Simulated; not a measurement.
# C4H12O3Si: molecular dynamics

Purpose: to follow the molecule's vibrations and see whether its bonds hold. The start is relaxed first. Runs: 185 steps of 0.25 fs at constant energy, with velocities drawn for 300 K; 250 steps of 1 fs under a Nosé-Hoover thermostat at 300 K. SMILES of the start: CO[Si](C)(OC)OC.

All numbers below are computed with an electronic-structure code (RKS PBE0-D4/STO-3G).

### Step 1. The system as given

Bond lengths (14 of 19 bonds, heavy atoms first): Si1–C2 1.870 Å, Si1–O6 1.680 Å, O6–C7 1.420 Å, Si1–O11 1.679 Å, O11–C12 1.420 Å, Si1–O16 1.679 Å, O16–C17 1.420 Å, C2–H3 1.110 Å, C2–H4 1.110 Å, C2–H5 1.110 Å, C7–H8 1.110 Å, C7–H9 1.110 Å, C7–H10 1.110 Å, C12–H13 1.110 Å. Angles (14 of 33 angles, heavy atoms first): C2–Si1–O6 109.4°, C2–Si1–O11 109.5°, C2–Si1–O16 109.5°, O6–Si1–O11 109.5°, O6–Si1–O16 109.5°, O11–Si1–O16 109.5°, Si1–O6–C7 125.0°, Si1–O11–C12 125.0°, Si1–O16–C17 125.0°, Si1–C2–H3 109.5°, Si1–C2–H4 109.5°, Si1–C2–H5 109.5°, O6–C7–H8 109.5°, O6–C7–H9 109.5°.

Coordinates:

```xyz
20

Si    0.0000    0.0000    0.0000
C     0.0000    0.0000    1.8700
H    -0.9996   -0.3092    2.2405
H     0.7676   -0.7111    2.2405
H     0.2320    1.0203    2.2405
O     1.5842    0.0000   -0.5594
C     2.3503   -1.1632   -0.8360
H     1.7187   -1.9052   -1.3675
H     3.2179   -0.8926   -1.4733
H     2.7141   -1.6023    0.1163
O    -0.7913    1.3709   -0.5594
C    -2.1512    1.4177   -0.9653
H    -2.7687    0.8215   -0.2614
H    -2.5023    2.4707   -0.9639
H    -2.2473    0.9975   -1.9882
O    -0.7913   -1.3709   -0.5594
C    -1.5365   -2.2685    0.2501
H    -1.2251   -2.1576    1.3097
H    -2.6187   -2.0400    0.1571
H    -1.3490   -3.3106   -0.0830
```

### Step 2. Relaxing the start

input.yaml reads:

```yaml
crystal:
  periodic: [false, false, false]
  atoms:
    - { symbol: Si, position_ang: [0.0, 0.0, 0.0] }
    - { symbol: C, position_ang: [0.0, 0.0, 1.87] }
    - { symbol: H, position_ang: [-0.9996, -0.3092, 2.2405] }
    - { symbol: H, position_ang: [0.7676, -0.7111, 2.2405] }
    - { symbol: H, position_ang: [0.232, 1.0203, 2.2405] }
    - { symbol: O, position_ang: [1.5842, 0.0, -0.5594] }
    - { symbol: C, position_ang: [2.3503, -1.1632, -0.836] }
    - { symbol: H, position_ang: [1.7187, -1.9052, -1.3675] }
    - { symbol: H, position_ang: [3.2179, -0.8926, -1.4733] }
    - { symbol: H, position_ang: [2.7141, -1.6023, 0.1163] }
    - { symbol: O, position_ang: [-0.7913, 1.3709, -0.5594] }
    - { symbol: C, position_ang: [-2.1512, 1.4177, -0.9653] }
    - { symbol: H, position_ang: [-2.7687, 0.8215, -0.2614] }
    - { symbol: H, position_ang: [-2.5023, 2.4707, -0.9639] }
    - { symbol: H, position_ang: [-2.2473, 0.9975, -1.9882] }
    - { symbol: O, position_ang: [-0.7913, -1.3709, -0.5594] }
    - { symbol: C, position_ang: [-1.5365, -2.2685, 0.2501] }
    - { symbol: H, position_ang: [-1.2251, -2.1576, 1.3097] }
    - { symbol: H, position_ang: [-2.6187, -2.04, 0.1571] }
    - { symbol: H, position_ang: [-1.349, -3.3106, -0.083] }
basis:
  gaussian: { orbitals: STO-3G }
hamiltonian:
  xc: pbe0
  dispersion: d4
relax:
  f_tol: 0.02
  max_steps: 40
output:
  orbitals: {}
```

The run is started by

```console
dft run input.yaml --threads 1 --pin off --max-ram 2048MiB --backend cpu --events-out ev --progress --plain --runs-dir out
```

What it wrote, shortened:

```text
Warning: RAYON_NUM_THREADS=1 ignored (pool sized by the plan → 1); use --threads N
[...]
Functional definition: PBE0
[...]
839 factors; integrals over basis functions are off by at most 1.3e-5 eV
[...]
mean field -18122.10937020 eV, -665.9752357480 hartree, gradient 7.1e-6 eV, S^2 0.000000; 0 other end points of the search recorded, 0 dependent functions left out
[...]
reference -18122.10939548 eV, -665.9752366771 hartree; 37, 37 occupied and 19, 19 virtual orbitals, 839 factors
relax step   1: F+E_penalty+E_count = -18122.51364531 eV  Δ(F+E_penalty+E_count) = +0.000e0 eV  max|allowed force component| = 2.180e0 eV/Å  Δτ_max = 0.0000 Å  (23 SCF iters, accepted)
[...]
relax step   3: F+E_penalty+E_count = -18123.07967182 eV  Δ(F+E_penalty+E_count) = -9.762e-2 eV  max|allowed force component| = 5.437e-1 eV/Å  Δτ_max = 0.1140 Å  (25 SCF iters, accepted)
[...]
relax step   5: F+E_penalty+E_count = -18123.17315085 eV  Δ(F+E_penalty+E_count) = -4.102e-2 eV  max|allowed force component| = 1.259e-1 eV/Å  Δτ_max = 0.2000 Å  (24 SCF iters, accepted)
[...]
relax step   7: F+E_penalty+E_count = -18123.19809107 eV  Δ(F+E_penalty+E_count) = -3.905e-3 eV  max|allowed force component| = 3.735e-1 eV/Å  Δτ_max = 0.1925 Å  (24 SCF iters, accepted)
[...]
relax step   8: F+E_penalty+E_count = -18123.21679636 eV  Δ(F+E_penalty+E_count) = -1.871e-2 eV  max|allowed force component| = 1.615e-1 eV/Å  Δτ_max = 0.2000 Å  (24 SCF iters, accepted)
[...]
relax step   9: F+E_penalty+E_count = -18123.22117016 eV  Δ(F+E_penalty+E_count) = -4.374e-3 eV  max|allowed force component| = 2.094e-1 eV/Å  Δτ_max = 0.1943 Å  (23 SCF iters, accepted)
[...]
842 factors; integrals over basis functions are off by at most 3.2e-5 eV
mean field -18122.82053346 eV, -666.0013705155 hartree, gradient 1.1e-5 eV, S^2 0.000000; 0 other end points of the search recorded, 0 dependent functions left out
[...]
```

### Step 3. The log goes on: start relaxed

The log, continued, shortened:

```text
reference -18122.82055736 eV, -666.0013713938 hartree; 37, 37 occupied and 19, 19 virtual orbitals, 842 factors
relax step  10: F+E_penalty+E_count = -18123.23370753 eV  Δ(F+E_penalty+E_count) = -1.254e-2 eV  max|allowed force component| = 4.348e-2 eV/Å  Δτ_max = 0.1009 Å  (25 SCF iters, accepted)
[...]
relax step  15: F+E_penalty+E_count = -18123.23668201 eV  Δ(F+E_penalty+E_count) = -2.128e-4 eV  max|allowed force component| = 3.632e-2 eV/Å  Δτ_max = 0.0161 Å  (20 SCF iters, accepted)
[...]
relax step  16: F+E_penalty+E_count = -18123.23682163 eV  Δ(F+E_penalty+E_count) = -1.396e-4 eV  max|allowed force component| = 1.484e-2 eV/Å  Δτ_max = 0.0316 Å  (26 SCF iters, accepted)
842 factors; integrals over basis functions are off by at most 2.4e-5 eV
[...]
Atom 10 at    -0.743435     1.316434    -0.926389 Å, force    -0.000753    -0.006705     0.004916 eV/Å
Atom 11 at    -2.173694     1.325380    -0.703960 Å, force    -0.010688    -0.006271     0.005590 eV/Å
Atom 12 at    -2.459332     1.351890     0.369977 Å, force     0.005468    -0.001771    -0.014836 eV/Å
Atom 13 at    -2.577986     2.242377    -1.170630 Å, force    -0.000061    -0.002648     0.000899 eV/Å
Atom 14 at    -2.698425     0.462066    -1.165823 Å, force     0.007162     0.011516     0.006761 eV/Å
Atom 15 at    -0.696634    -1.486065    -0.904521 Å, force    -0.003424     0.001160     0.002202 eV/Å
Atom 16 at    -1.516946    -2.235784     0.018275 Å, force    -0.002476    -0.001712     0.002104 eV/Å
Atom 17 at    -0.964306    -2.613825     0.903874 Å, force    -0.000914     0.000551    -0.002321 eV/Å
Atom 18 at    -2.396392    -1.674337     0.399053 Å, force     0.002196    -0.002450    -0.001248 eV/Å
Atom 19 at    -1.905203    -3.117834    -0.524497 Å, force     0.001098     0.003477     0.001560 eV/Å
Dipole moment:    -0.205918    -0.270341     0.494142 e Å
```

Wall time 88 s (1 thread of Arm Neoverse V2, shared host); peak memory 0.16 GiB.

Step by step:

| step | energy from step 1 (eV) | largest force component (eV/Å) |
| --- | --- | --- |
| 1 | 0.0000 | 2.1796 |
| 2 | -0.4684 | 0.8313 |
| 3 | -0.5660 | 0.5437 |
| 4 | -0.6185 | 0.3310 |
| 5 | -0.6595 | 0.1259 |
| 6 | -0.6805 | 0.1190 |
| 7 | -0.6844 | 0.3735 |
| 8 | -0.7032 | 0.1615 |
| 9 | -0.7075 | 0.2094 |
| 10 | -0.7201 | 0.0435 |
| 11 | -0.7202 | 0.1328 |
| 12 | -0.7223 | 0.0138 |
| 13 | -0.7226 | 0.0568 |
| 14 | -0.7228 | 0.0717 |
| 15 | -0.7230 | 0.0363 |
| 16 | -0.7232 | 0.0148 |

Step 1 is the start.

After: Bond lengths (14 of 19 bonds, heavy atoms first): Si1–C2 1.874 Å, Si1–O6 1.702 Å, O6–C7 1.449 Å, Si1–O11 1.704 Å, O11–C12 1.447 Å, Si1–O16 1.709 Å, O16–C17 1.444 Å, C2–H3 1.093 Å, C2–H4 1.094 Å, C2–H5 1.094 Å, C7–H8 1.110 Å, C7–H9 1.105 Å, C7–H10 1.111 Å, C12–H13 1.112 Å. Angles (14 of 33 angles, heavy atoms first): C2–Si1–O6 113.4°, C2–Si1–O11 112.5°, C2–Si1–O16 113.0°, O6–Si1–O11 99.6°, O6–Si1–O16 107.0°, O11–Si1–O16 110.4°, Si1–O6–C7 111.2°, Si1–O11–C12 111.7°, Si1–O16–C17 114.5°, Si1–C2–H3 111.7°, Si1–C2–H4 111.6°, Si1–C2–H5 110.0°, O6–C7–H8 113.5°, O6–C7–H9 107.6°.

### Step 4. Run 1

185 steps of 0.25 fs at constant energy, with velocities drawn for 300 K, from the relaxed start. H is given a mass of 10 u.

input.yaml reads:

```yaml
crystal:
  periodic: [false, false, false]
  atoms:
    - { symbol: Si, position_ang: [-0.009755, -0.065162, -0.250019] }
    - { symbol: C, position_ang: [-0.024484, -0.041981, 1.623565] }
    - { symbol: H, position_ang: [-1.042914, -0.000128, 2.019521] }
    - { symbol: H, position_ang: [0.459561, -0.928916, 2.041737] }
    - { symbol: H, position_ang: [0.512935, 0.837133, 1.991078] }
    - { symbol: O, position_ang: [1.54883, 0.087287, -0.916846] }
    - { symbol: C, position_ang: [2.38284, -1.04314, -0.562655] }
    - { symbol: H, position_ang: [1.957069, -2.020703, -0.872146] }
    - { symbol: H, position_ang: [3.348684, -0.921765, -1.086167] }
    - { symbol: H, position_ang: [2.603386, -1.105528, 0.524473] }
    - { symbol: O, position_ang: [-0.743435, 1.316434, -0.926389] }
    - { symbol: C, position_ang: [-2.173694, 1.32538, -0.70396] }
    - { symbol: H, position_ang: [-2.459332, 1.35189, 0.369977] }
    - { symbol: H, position_ang: [-2.577986, 2.242377, -1.17063] }
    - { symbol: H, position_ang: [-2.698425, 0.462066, -1.165823] }
    - { symbol: O, position_ang: [-0.696634, -1.486065, -0.904521] }
    - { symbol: C, position_ang: [-1.516946, -2.235784, 0.018275] }
    - { symbol: H, position_ang: [-0.964306, -2.613825, 0.903874] }
    - { symbol: H, position_ang: [-2.396392, -1.674337, 0.399053] }
    - { symbol: H, position_ang: [-1.905203, -3.117834, -0.524497] }
basis:
  gaussian: { orbitals: STO-3G }
hamiltonian:
  xc: pbe0
  dispersion: d4
md:
  timestep: 0.25
  n_steps: 185
  ensemble: nve
  temperature: 300.0
  initial_velocities: maxwell_boltzmann
  seed: 80921
  masses: [{ species: H, mass: 10.0 }]
```

The run is started by

```console
dft run input.yaml --threads 1 --pin off --max-ram 2048MiB --backend cpu --events-out ev --progress --plain --runs-dir out
```

What it wrote, shortened:

```text
Warning: RAYON_NUM_THREADS=1 ignored (pool sized by the plan → 1); use --threads N
[...]
[... 1 set-up line as earlier in the session ...]
[...]
848 factors; integrals over basis functions are off by at most 1.3e-5 eV
[...]
mean field -18122.82361409 eV, -666.0014837269 hartree, gradient 5.9e-6 eV, S^2 0.000000; 0 other end points of the search recorded, 0 dependent functions left out
[...]
reference -18122.82363806 eV, -666.0014846076 hartree; 37, 37 occupied and 19, 19 virtual orbitals, 848 factors
md step     0: t =     0.00 fs  T =   300.0 K  F+E_penalty+E_count = -18123.23682530 eV  E_kin = 0.698004 eV  conserved = -18122.53882131 eV  (23 SCF iters)
[...]
md step    23: t =     5.75 fs  T =   156.8 K  F+E_penalty+E_count = -18122.90337457 eV  E_kin = 0.364808 eV  conserved = -18122.53856691 eV  (21 SCF iters)
[...]
md step    46: t =    11.50 fs  T =   138.4 K  F+E_penalty+E_count = -18122.86062029 eV  E_kin = 0.321923 eV  conserved = -18122.53869698 eV  (24 SCF iters)
[...]
md step    69: t =    17.25 fs  T =   113.7 K  F+E_penalty+E_count = -18122.80305736 eV  E_kin = 0.264461 eV  conserved = -18122.53859650 eV  (20 SCF iters)
[...]
md step    90: t =    22.50 fs  T =   190.4 K  F+E_penalty+E_count = -18122.98168708 eV  E_kin = 0.442938 eV  conserved = -18122.53874870 eV  (20 SCF iters)
md step    91: t =    22.75 fs  T =   190.4 K  F+E_penalty+E_count = -18122.98168103 eV  E_kin = 0.442935 eV  conserved = -18122.53874600 eV  (20 SCF iters)
```

### Step 5. More of the same log: dynamics from the start

The log, continued, shortened:

```text
md step    92: t =    23.00 fs  T =   189.8 K  F+E_penalty+E_count = -18122.98042192 eV  E_kin = 0.441681 eV  conserved = -18122.53874135 eV  (20 SCF iters)
[...]
md step   115: t =    28.75 fs  T =   178.5 K  F+E_penalty+E_count = -18122.95387306 eV  E_kin = 0.415229 eV  conserved = -18122.53864368 eV  (21 SCF iters)
[...]
md step   138: t =    34.50 fs  T =   173.1 K  F+E_penalty+E_count = -18122.94140502 eV  E_kin = 0.402731 eV  conserved = -18122.53867420 eV  (20 SCF iters)
[...]
md step   161: t =    40.25 fs  T =   129.8 K  F+E_penalty+E_count = -18122.84071465 eV  E_kin = 0.302075 eV  conserved = -18122.53863918 eV  (20 SCF iters)
[...]
md step   184: t =    46.00 fs  T =   148.5 K  F+E_penalty+E_count = -18122.88415777 eV  E_kin = 0.345504 eV  conserved = -18122.53865362 eV  (21 SCF iters)
[...]
Atom 10 at    -0.738842     1.362977    -0.897347 Å, force    -0.123622    -0.330932    -0.488692 eV/Å
Atom 11 at    -2.177812     1.247967    -0.706961 Å, force     0.219086    -1.818111     0.887750 eV/Å
Atom 12 at    -2.385745     1.299238     0.399316 Å, force    -0.456758    -0.055033    -0.670023 eV/Å
Atom 13 at    -2.632725     2.101862    -1.188884 Å, force    -0.600413     0.713218    -0.455151 eV/Å
Atom 14 at    -2.650627     0.271904    -1.120338 Å, force     0.733434     1.568793     0.539479 eV/Å
Atom 15 at    -0.824548    -1.436035    -0.965255 Å, force    -0.210704     0.056862     0.192353 eV/Å
Atom 16 at    -1.618983    -2.183078    -0.007268 Å, force    -0.025013     0.431676     1.630875 eV/Å
Atom 17 at    -1.016237    -2.632611     0.841283 Å, force    -0.264931     0.199000    -0.825161 eV/Å
Atom 18 at    -2.476852    -1.652089     0.541524 Å, force     1.027197    -0.096720    -1.008536 eV/Å
Atom 19 at    -2.080077    -3.001033    -0.564805 Å, force    -0.197900    -0.511253    -0.225699 eV/Å
Dipole moment:    -0.179673    -0.306250     0.400087 e Å
```

It took 16 min on 1 thread of Arm Neoverse V2, shared host; peak memory 0.16 GiB.

### Step 6. Frames and traces

The trajectory, every 8 steps (energies from step 0):

| time (fs) | T (K) | potential energy change (meV/atom) | total energy change (meV/atom) |
| --- | --- | --- | --- |
| 0.0 | 300 | 0.0 | 0.00 |
| 2.0 | 268 | 3.7 | 0.00 |
| 4.0 | 202 | 11.5 | 0.01 |
| 6.0 | 153 | 17.1 | 0.01 |
| 8.0 | 142 | 18.4 | 0.01 |
| 10.0 | 144 | 18.1 | 0.01 |
| 12.0 | 134 | 19.3 | 0.01 |
| 14.0 | 114 | 21.6 | 0.01 |
| 16.0 | 105 | 22.7 | 0.01 |
| 18.0 | 124 | 20.5 | 0.01 |
| 20.0 | 162 | 16.1 | 0.01 |
| 22.0 | 189 | 13.0 | 0.00 |
| 24.0 | 183 | 13.6 | 0.01 |
| 26.0 | 164 | 15.8 | 0.01 |
| 28.0 | 169 | 15.3 | 0.01 |
| 30.0 | 197 | 12.0 | 0.01 |
| 32.0 | 208 | 10.7 | 0.00 |
| 34.0 | 183 | 13.6 | 0.01 |
| 36.0 | 144 | 18.2 | 0.01 |
| 38.0 | 122 | 20.7 | 0.01 |
| 40.0 | 128 | 20.0 | 0.01 |
| 42.0 | 146 | 18.0 | 0.01 |
| 44.0 | 154 | 17.0 | 0.01 |
| 46.0 | 148 | 17.6 | 0.01 |
| 46.2 | 148 | 17.7 | 0.01 |

time (fs), T (K) and a bar:
```
      0.0        300 ##############################
      2.0        268 #########################
      4.0        202 ###############
      6.0        153 #######
      8.0        142 ######
     10.0        144 ######
     12.0        134 ####
     14.0        114 #
     16.0        105 
     18.0        124 ###
     20.0        162 #########
     22.0        189 #############
     24.2        181 ############
     26.2        163 #########
     28.2        172 ##########
     30.2        200 ###############
     32.2        207 ################
     34.2        178 ###########
     36.2        139 #####
     38.2        121 ##
     40.2        130 ####
     42.2        148 #######
     44.2        154 #######
     46.2        148 #######
```

### Step 7. Snapshots as a file

Extended XYZ, with forces in eV/Å:

```xyz
20
time_fs=9.2 T=144 dE=0.3637
Si   -0.009   -0.075   -0.247    0.216    0.458   -0.005
C    -0.006   -0.041    1.640   -0.294    0.596   -0.565
H    -1.077    0.036    1.965    1.301   -0.252    0.272
H     0.502   -0.951    1.986   -0.497    0.114    0.390
H     0.586    0.836    1.993   -0.679   -0.620   -0.154
O     1.565    0.073   -0.900   -0.795    0.597   -0.082
C     2.387   -1.046   -0.548    0.046    0.283    0.060
H     1.922   -2.002   -0.862    0.498   -0.255    0.057
H     3.355   -0.865   -1.024    0.350   -0.448   -0.693
H     2.648   -1.073    0.518   -0.295   -0.351    0.680
O    -0.710    1.320   -0.959   -1.363    0.199    0.700
C    -2.176    1.337   -0.681    0.748   -1.097   -0.243
H    -2.489    1.324    0.408    0.509    0.289   -0.808
H    -2.619    2.214   -1.187    0.159    0.135    0.233
H    -2.645    0.435   -1.151   -0.042    0.354    0.222
O    -0.743   -1.460   -0.919   -0.620   -1.238    0.463
C    -1.567   -2.275    0.027    1.162    1.719   -0.507
H    -0.939   -2.633    0.892   -0.744    0.108   -0.382
H    -2.407   -1.617    0.384    0.234   -0.927    0.206
H    -1.970   -3.153   -0.525    0.106    0.336    0.158
20
time_fs=18.5 T=133 dE=0.3893
Si   -0.005   -0.074   -0.247   -0.764    0.208   -0.839
C     0.004   -0.019    1.617    0.872   -1.463   -0.648
H    -1.028    0.055    1.936   -0.166   -0.073    0.778
H     0.503   -0.959    1.959   -0.874    0.715    0.139
H     0.614    0.798    1.986   -0.103    0.481    0.117
O     1.549    0.084   -0.888    0.150    0.093   -0.159
C     2.396   -1.030   -0.529    0.308    0.215    0.165
H     1.927   -1.998   -0.846    0.753    0.175    0.187
H     3.381   -0.843   -1.011   -0.358   -0.500   -0.390
H     2.668   -1.065    0.556   -0.546   -0.215   -0.089
O    -0.732    1.329   -0.958    0.504   -0.374    0.722
C    -2.144    1.299   -0.675   -1.122    1.387   -0.688
H    -2.481    1.315    0.391    0.510    0.114   -0.102
H    -2.644    2.190   -1.183    0.749   -0.853    0.645
H    -2.601    0.422   -1.127   -0.606   -0.792   -0.303
O    -0.807   -1.479   -0.918    1.584    1.247   -0.787
C    -1.561   -2.231    0.009   -1.146   -1.711    0.015
H    -0.965   -2.643    0.855   -0.232    0.180    0.142
H    -2.405   -1.623    0.388   -0.240   -0.316    0.558
H    -2.022   -3.155   -0.511    0.729    1.482    0.536
20
time_fs=27.8 T=166 dE=0.3110
Si   -0.020   -0.068   -0.269   -0.220   -0.364   -0.679
C     0.045   -0.051    1.561   -1.171    1.567    0.727
H    -0.971    0.065    1.959    0.152   -0.156    0.103
H     0.451   -0.941    1.953    0.603   -1.542    0.677
H     0.626    0.782    1.980   -0.025   -0.117   -0.425
O     1.540    0.101   -0.884    0.830   -0.302   -0.214
C     2.418   -1.002   -0.501   -0.436   -0.051   -0.226
H     1.989   -1.984   -0.817    0.329    0.138    0.103
H     3.385   -0.859   -1.029   -0.205   -0.049    0.077
H     2.648   -1.074    0.592   -0.194    0.187   -0.280
O    -0.738    1.326   -0.924    0.380    0.391   -0.110
C    -2.159    1.300   -0.701    0.610   -2.398    0.736
H    -2.435    1.318    0.363   -0.105    0.066    0.520
H    -2.628    2.133   -1.148   -0.774    1.764   -1.154
H    -2.598    0.366   -1.118   -0.301    0.267   -0.059
O    -0.810   -1.455   -0.945    0.218    0.000    0.049
C    -1.595   -2.242   -0.006    1.101    2.344    0.942
H    -1.010   -2.641    0.828    0.357   -0.145    0.484
H    -2.419   -1.659    0.431   -0.330    0.135    0.250
H    -2.035   -3.076   -0.476   -0.819   -1.735   -1.522
20
time_fs=37.0 T=129 dE=0.3976
Si   -0.036   -0.069   -0.307    1.742    0.148    0.666
C     0.038   -0.036    1.548    0.579   -1.874    0.828
H    -0.922    0.068    2.001   -1.246    0.265    0.303
H     0.426   -0.997    1.982   -0.096    0.974   -0.596
H     0.642    0.770    1.948    0.425    0.321   -0.167
O     1.563    0.105   -0.890   -0.397    0.054   -0.204
C     2.422   -0.976   -0.486    0.237   -0.311   -0.150
H     2.074   -1.966   -0.781   -0.634   -0.720   -0.276
H     3.373   -0.878   -1.042    0.221    0.368    0.407
H     2.612   -1.068    0.606    0.199    0.456   -0.092
O    -0.728    1.338   -0.895   -0.553    0.277   -0.688
C    -2.161    1.222   -0.701   -0.356    2.638   -0.292
H    -2.394    1.322    0.374   -0.397   -0.417    0.242
H    -2.643    2.154   -1.171    0.566   -1.474    0.318
H    -2.623    0.313   -1.119   -0.138   -0.160   -0.099
O    -0.798   -1.427   -0.972   -0.924   -0.906    0.772
C    -1.594   -2.174    0.011   -0.635   -1.856   -1.070
H    -1.028   -2.646    0.837    0.439    0.268   -0.018
H    -2.458   -1.679    0.497    0.190    0.714   -0.205
H    -2.078   -3.068   -0.522    0.781    1.237    0.322
20
time_fs=46.2 T=148 dE=0.3547
Si   -0.013   -0.068   -0.328   -0.004   -0.069    1.565
C     0.044   -0.091    1.585   -0.933    1.850   -0.638
H    -0.945    0.085    2.057    0.433   -0.113   -0.482
H     0.407   -1.014    1.982    0.686   -0.831    0.410
H     0.682    0.767    1.898   -0.206   -0.852   -0.047
O     1.575    0.110   -0.908   -0.148   -0.231   -0.334
C     2.433   -0.973   -0.482   -0.203   -0.594   -0.195
H     2.114   -1.994   -0.764   -0.614   -0.077   -0.149
H     3.380   -0.870   -1.025    0.564    0.419    0.291
H     2.590   -1.027    0.613    0.326    0.340    0.002
O    -0.739    1.363   -0.897   -0.124   -0.331   -0.489
C    -2.178    1.248   -0.707    0.219   -1.818    0.888
H    -2.386    1.299    0.399   -0.457   -0.055   -0.670
H    -2.633    2.102   -1.189   -0.600    0.713   -0.455
H    -2.651    0.272   -1.120    0.733    1.569    0.539
O    -0.825   -1.436   -0.965   -0.211    0.057    0.192
C    -1.619   -2.183   -0.007   -0.025    0.432    1.631
H    -1.016   -2.633    0.841   -0.265    0.199   -0.825
H    -2.477   -1.652    0.541    1.027   -0.097   -1.008
H    -2.080   -3.001   -0.565   -0.198   -0.511   -0.226
```

On run 1: The temperature starts at 300 K and averages 162 K in the second half, where it ranges from 121 to 209 K; a mean near half the start is what vibrations about a minimum give, since they share energy equally between motion and strain. The total energy strays from its start by at most 0.01 meV/atom, under 0.1 % of the mean kinetic energy, so a step of 0.25 fs is short enough over this time. No bond forms or breaks.

[end of part 1 of 2]
